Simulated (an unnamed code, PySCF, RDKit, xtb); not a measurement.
# SnBrCl3: which of the isomers drawn lies lowest?, part 2 of 2

Which of a sample of isomers of SnBrCl3 is the most stable in the gas at 298.15 K, and what are its properties? The sample is small against all isomers, and the most stable one of this formula need not be in it. One structure proposed beforehand is put among the starts (marked given), to see whether the search confirms or beats it.

xtb, the unnamed code and PySCF; isolated molecules. The steps go on from the part before.

**13. Density, orbitals and dipole (PBE0/def2-TZVPD)**

input.yaml reads:

```yaml
crystal:
  periodic: [false, false, false]
  atoms:
    - {symbol: Br, position_ang: [0.222848, 2.352560, -0.558515]}
    - {symbol: Cl, position_ang: [-1.067108, -0.276733, 2.033270]}
    - {symbol: Cl, position_ang: [2.107058, -1.004729, 0.129921]}
    - {symbol: Cl, position_ang: [-1.221726, -1.116966, -1.640711]}
    - {symbol: Sn, position_ang: [0.008829, -0.027832, -0.005265]}
basis:
  gaussian: {orbitals: def2-TZVPD}
total_charge: 0
hamiltonian: {xc: pbe0}
output: {forces: true, orbitals: {seedname: orbitals}}
```

The run is started by

```
$ dft run input.yaml --threads 2 --pin off --max-ram 5220MiB --events-out events.jsonl --progress --plain --runs-dir runs
```

Output (excerpt; [...] marks lines left out):

```text
Warning: RAYON_NUM_THREADS=2 ignored (pool sized by the plan → 2); use --threads N
Functional definition: PBE0
  name "PBE0"
[...]
1884 factors; their error is unknown
[...]
mean field -113431.87224821 eV, -4168.5444182372 hartree, gradient 1.4e-5 eV, S^2 0.000000; 0 other end points of the search recorded, 0 dependent functions left out
[...]
reference -113431.87230916 eV, -4168.5444204770 hartree; 54, 54 occupied and 197, 197 virtual orbitals, 1884 factors
Total energy: -113431.87230916 eV, -4168.5444204770 hartree
Atom 0 at     0.222848     2.352560    -0.558515 Å, force    -0.021306    -0.237110     0.055086 eV/Å
Atom 1 at    -1.067108    -0.276733     2.033270 Å, force     0.189653     0.037838    -0.358946 eV/Å
Atom 2 at     2.107058    -1.004729     0.129921 Å, force    -0.371437     0.166530    -0.022479 eV/Å
Atom 3 at    -1.221726    -1.116966    -1.640711 Å, force     0.216971     0.186370     0.290504 eV/Å
Atom 4 at     0.008829    -0.027832    -0.005265 Å, force    -0.013881    -0.153627     0.035834 eV/Å
Dipole moment:     0.010434     0.115612    -0.026944 e Å
```

It took 16 s on 2 threads of Arm Neoverse V2, shared host; peak memory 1.2 GiB.

**14. Electronic excitations (TD-CAM-B3LYP/def2-SVPD)**

An in-house driver calls PySCF's response routines at TD-CAM-B3LYP/def2-SVPD; it has no typed input.

Output:

```text
coarse grid: 34312 points
cycle   1  E = -4167.0792633025  dE = -2.245e+01  |g| = 2.644e+00  |ddm| = 8.498e+00
cycle   2  E = -4166.8892030072  dE =  1.901e-01  |g| = 2.831e+00  |ddm| = 7.247e+00
cycle   3  E = -4168.6453082154  dE = -1.756e+00  |g| = 1.079e-01  |ddm| = 2.810e+00
cycle   4  E = -4168.6481731702  dE = -2.865e-03  |g| = 5.205e-02  |ddm| = 2.210e-01
cycle   5  E = -4168.6488083469  dE = -6.352e-04  |g| = 1.367e-02  |ddm| = 8.380e-02
cycle   6  E = -4168.6488575911  dE = -4.924e-05  |g| = 4.837e-03  |ddm| = 2.352e-02
cycle   7  E = -4168.6488616204  dE = -4.029e-06  |g| = 7.916e-04  |ddm| = 6.172e-03
final grid: 62360 points
cycle   8  E = -4168.6488144785  dE = -1.434e-07  |g| = 7.698e-04  |ddm| = 2.474e-03
cycle   9  E = -4168.6488144626  dE =  1.588e-08  |g| = 8.220e-04  |ddm| = 2.044e-03
cycle  10  E = -4168.6488146241  dE = -1.615e-07  |g| = 3.624e-05  |ddm| = 1.057e-03
cycle  11  E = -4168.6488146248  dE = -6.694e-10  |g| = 1.565e-05  |ddm| = 7.914e-05
converged SCF energy = -4168.6488146248

Static polarisability (au): isotropic 102.115, principal 98.910 98.912 108.522

Singlet excitations
state   eV       nm        f      main configurations
  1   4.6087    269.0   0.00648   H->L 0.89
  2   4.6087    269.0   0.00648   H-1->L 0.89
  3   5.0210    246.9   0.00000   H-2->L 0.96
  4   5.2872    234.5   0.02495   H-4->L 0.81, H-6->L 0.11
  5   5.2873    234.5   0.02494   H-5->L 0.81, H-7->L 0.11
  6   5.4411    227.9   0.11104   H-3->L 0.91
  7   5.4882    225.9   0.03107   H-6->L 0.65, H-7->L 0.16, H-4->L 0.12
  8   5.4883    225.9   0.03106   H-7->L 0.65, H-6->L 0.16, H-5->L 0.12

Triplet excitations (Tamm-Dancoff, eV): 4.2006 4.2006 4.6528
```

The roots found:

| excited state | energy (eV) | strength |
| --- | --- | --- |
| 1 | 4.609 | 0.0065 |
| 2 | 4.609 | 0.0065 |
| 3 | 5.021 | 0.0000 |
| 4 | 5.287 | 0.0249 |
| 5 | 5.287 | 0.0249 |
| 6 | 5.441 | 0.1110 |
| 7 | 5.488 | 0.0311 |
| 8 | 5.488 | 0.0311 |

**15. The cation at the same geometry (PBE0/def2-TZVPD)**

input.yaml: that of step 13 with these lines changed.

```diff
@@ -1 +1,4 @@
+basis:
+  gaussian:
+    orbitals: def2-TZVPD
 crystal:
@@ -8,6 +11,7 @@
     - {symbol: Sn, position_ang: [0.008829, -0.027832, -0.005265]}
-basis:
-  gaussian: {orbitals: def2-TZVPD}
-total_charge: 0
-hamiltonian: {xc: pbe0}
-output: {forces: true, orbitals: {seedname: orbitals}}
+total_charge: 1
+magnetization:
+  spin_polarized: true
+  initial_magnetization: 1
+hamiltonian:
+  xc: pbe0
```

The run is started by

```
$ dft run input.yaml --threads 2 --pin off --max-ram 5220MiB --events-out events.jsonl --progress --plain --runs-dir runs
```

Output:

```text
Warning: RAYON_NUM_THREADS=2 ignored (pool sized by the plan → 2); use --threads N
[... 2 set-up lines as earlier in the session ...]
  parameter a = 0.25
  parameter kappa = 0.804
  parameter beta = 0.06672455060314922
  exchange = (1 - a)*pbe_x(kappa = kappa, mu = beta*pi^2/3) + a*exact_x
  correlation = pbe_c(beta = beta)
1884 factors; their error is unknown
mean field evaluation 1: about -113415.9776 eV, gradient 2.7e1 eV
mean field evaluation 2: about -113403.8585 eV, gradient 5.3e1 eV
mean field evaluation 4: about -113419.5348 eV, gradient 9.4e0 eV
mean field evaluation 8: about -113420.1377 eV, gradient 7.5e-1 eV
mean field evaluation 16: about -113420.6146 eV, gradient 3.8e-2 eV
mean field evaluation 32: about -113420.6148 eV, gradient 8.7e-5 eV
mean field evaluation 64: about -113420.6134 eV, gradient 8.2e-2 eV
mean field evaluation 96: about -113420.6139 eV, gradient 4.0e-2 eV
mean field evaluation 128: about -113420.6142 eV, gradient 4.0e-2 eV
```

Run time: 5 min. Hardware: 2 threads of Arm Neoverse V2, shared host.

The run was cut off at its time limit.

**16. The anion at the same geometry (PBE0/def2-TZVPD)**

input.yaml: that of step 15 with these lines changed.

```diff
@@ -1,4 +1 @@
-basis:
-  gaussian:
-    orbitals: def2-TZVPD
 crystal:
@@ -11,3 +8,8 @@
     - {symbol: Sn, position_ang: [0.008829, -0.027832, -0.005265]}
-total_charge: 1
+basis:
+  gaussian:
+    orbitals: def2-TZVPD
+total_charge: -1
+hamiltonian:
+  xc: pbe0
 magnetization:
@@ -15,3 +17,3 @@
   initial_magnetization: 1
-hamiltonian:
-  xc: pbe0
+scf:
+  lower_state_search: off
```

The run is started by

```
$ dft run input.yaml --threads 2 --pin off --max-ram 5220MiB --events-out events.jsonl --progress --plain --runs-dir runs
```

Output (excerpt; [...] marks lines left out):

```text
Warning: RAYON_NUM_THREADS=2 ignored (pool sized by the plan → 2); use --threads N
[... 2 set-up lines as earlier in the session ...]
[...]
1884 factors; their error is unknown
[...]
mean field -113433.79594284 eV, -4168.6151127110 hartree, gradient 9.3e-6 eV, S^2 0.752252; 0 other end points of the search recorded, 0 dependent functions left out
reference -113433.79598943 eV, -4168.6151144231 hartree; 55, 54 occupied and 196, 197 virtual orbitals, 1884 factors
Total energy: -113433.79598943 eV, -4168.6151144231 hartree
Checks for a lower state left out: stability, starts, cluster_reference, orbital_swaps, neighbouring_geometries, increment
```

Wall time 15 s (2 threads of Arm Neoverse V2, shared host); peak memory 1.3 GiB.

Parent less the species with the added electron: 1.92 eV.

**17. The triplet at the same geometry (PBE0/def2-TZVPD)**

input.yaml reads:

```yaml
basis:
  gaussian: {orbitals: def2-TZVPD}
crystal:
  periodic: [false, false, false]
  atoms:
    - {symbol: Br, position_ang: [0.222848, 2.352560, -0.558515]}
    - {symbol: Cl, position_ang: [-1.067108, -0.276733, 2.033270]}
    - {symbol: Cl, position_ang: [2.107058, -1.004729, 0.129921]}
    - {symbol: Cl, position_ang: [-1.221726, -1.116966, -1.640711]}
    - {symbol: Sn, position_ang: [0.008829, -0.027832, -0.005265]}
magnetization: {spin_polarized: true, initial_magnetization: 2}
hamiltonian: {xc: pbe0}
```

The run is started by

```
$ dft run input.yaml --threads 2 --pin off --max-ram 5220MiB --events-out events.jsonl --progress --plain --runs-dir runs
```

Output:

```text
Warning: RAYON_NUM_THREADS=2 ignored (pool sized by the plan → 2); use --threads N
[... 7 set-up lines as earlier in the session ...]
1884 factors; their error is unknown
mean field evaluation 1: about -113424.4129 eV, gradient 2.1e1 eV
mean field evaluation 2: about -113414.7774 eV, gradient 4.6e1 eV
mean field evaluation 4: about -113426.9898 eV, gradient 2.5e0 eV
mean field evaluation 8: about -113427.0436 eV, gradient 3.7e-1 eV
mean field evaluation 16: about -113427.5209 eV, gradient 8.3e-3 eV
mean field evaluation 32: about -113427.5209 eV, gradient 2.0e-4 eV
mean field evaluation 64: about -113427.5218 eV, gradient 6.6e-6 eV
mean field evaluation 96: about -113427.5209 eV, gradient 1.8e-3 eV
mean field evaluation 128: about -113427.1652 eV, gradient 2.9e0 eV
```

It took 5 min on 2 threads of Arm Neoverse V2, shared host.

Time ran out before the run finished.

**18. Outcome**

What follows sums up all 2 parts.

| quantity | value |
| --- | --- |
| lowest structure found | [Cl][Sn]([Cl])([Cl])[Br], singlet |
| next finalist | [Cl][Sn]([Cl])([Cl])[Br], triplet, 68.8 kcal/mol higher in G |
| share at equilibrium, among the finalists | 100.0 % |
| funnel | 2 starts, 1 minima at GFN2-xTB, 2 screening runs, 2 relaxed, 2 ranked |
| dipole moment (PBE0/def2-TZVPD) | 0.57 D |
| HOMO energy (PBE0/def2-TZVPD) | -9.34 eV |
| LUMO energy (PBE0/def2-TZVPD) | -3.59 eV |
| HOMO–LUMO gap (PBE0/def2-TZVPD) | 5.76 eV |
| lowest excitation (TD-CAM-B3LYP/def2-SVPD) | 4.61 eV (f = 0.006) |
| lowest triplet excitation, same level, Tamm-Dancoff | 4.20 eV |
| vertical electron affinity | 1.92 eV |

What this shows: `[Cl][Sn]([Cl])([Cl])[Br]` comes out lowest. Spin-orbit coupling, which matters for elements this heavy, is left out. The structure proposed beforehand is the winner. The search is not exhaustive (a finite list of starts, one conformer a finalist), so a lower isomer can't be ruled out. Only 1 drawn pattern was tried, so whole families of isomers are missing, and the result ranks this sample alone.
